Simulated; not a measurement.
# CHBr₂I, SMILES BrC(Br)I: vertical energies of changing the electron count

With the DFT code, driven from Python.

The cells in order, each with its output:

```python
import dft as az
```

```python
BASIS_SET = 'def2-SVPD'
XC = 'pbe0'


def total_energy(molecule, charge=0, unpaired=0):
    calc = (
        molecule.calculation()
        .basis(gaussian=BASIS_SET)
        .functional(XC)
    )
    if charge:
        calc = calc.charge(charge)
    if unpaired:
        calc = calc.spin('collinear', total=unpaired)
    return calc.run(threads=1).report['free_energy_ev']
```

```python
GEOMETRY = '''
Br   -0.53740    0.43760    1.76010
C     0.09420    0.11720   -0.03790
Br    1.15680   -1.48850   -0.09870
I    -1.42790   -0.08360   -1.35950
H     0.76410    0.94370   -0.30540
'''
```

```python
mol = az.Crystal.molecule()
for line in GEOMETRY.strip().splitlines():
    symbol, *xyz = line.split()
    mol = mol.atom(symbol, [float(v) for v in xyz])
```

```python
# total-energy differences at one geometry
parent = total_energy(mol, 0, 0)
cation = total_energy(mol, 1, 1)
print(f'E(N)   = {parent:.5f} eV')
print(f'E(N-1) = {cation:.5f} eV  (1 unpaired)')
print(f'vertical ionisation energy {cation - parent:.3f} eV')
```

    E(N)   = -149211.52752 eV
    E(N-1) = -149201.96815 eV  (1 unpaired)
    vertical ionisation energy 9.559 eV

At this unrelaxed geometry removing an electron costs 9.56 eV.

Notes:
- These settings explore the input space; basis and method may be short of convergence.
- The geometry is a force-field or estimated start, not a minimum of this method, and the basis set is short of its limit. All parts are taken at fixed geometry, without zero-point energy. At an unrelaxed start these energies can be a whole eV from those at the minimum, and a small affinity can change sign.
- def2 sets replace the cores of elements past krypton by effective core potentials.
- Hardware and time: 37 s on 1 thread of Arm Neoverse V2 (shared host), peak memory 0.7 GiB.
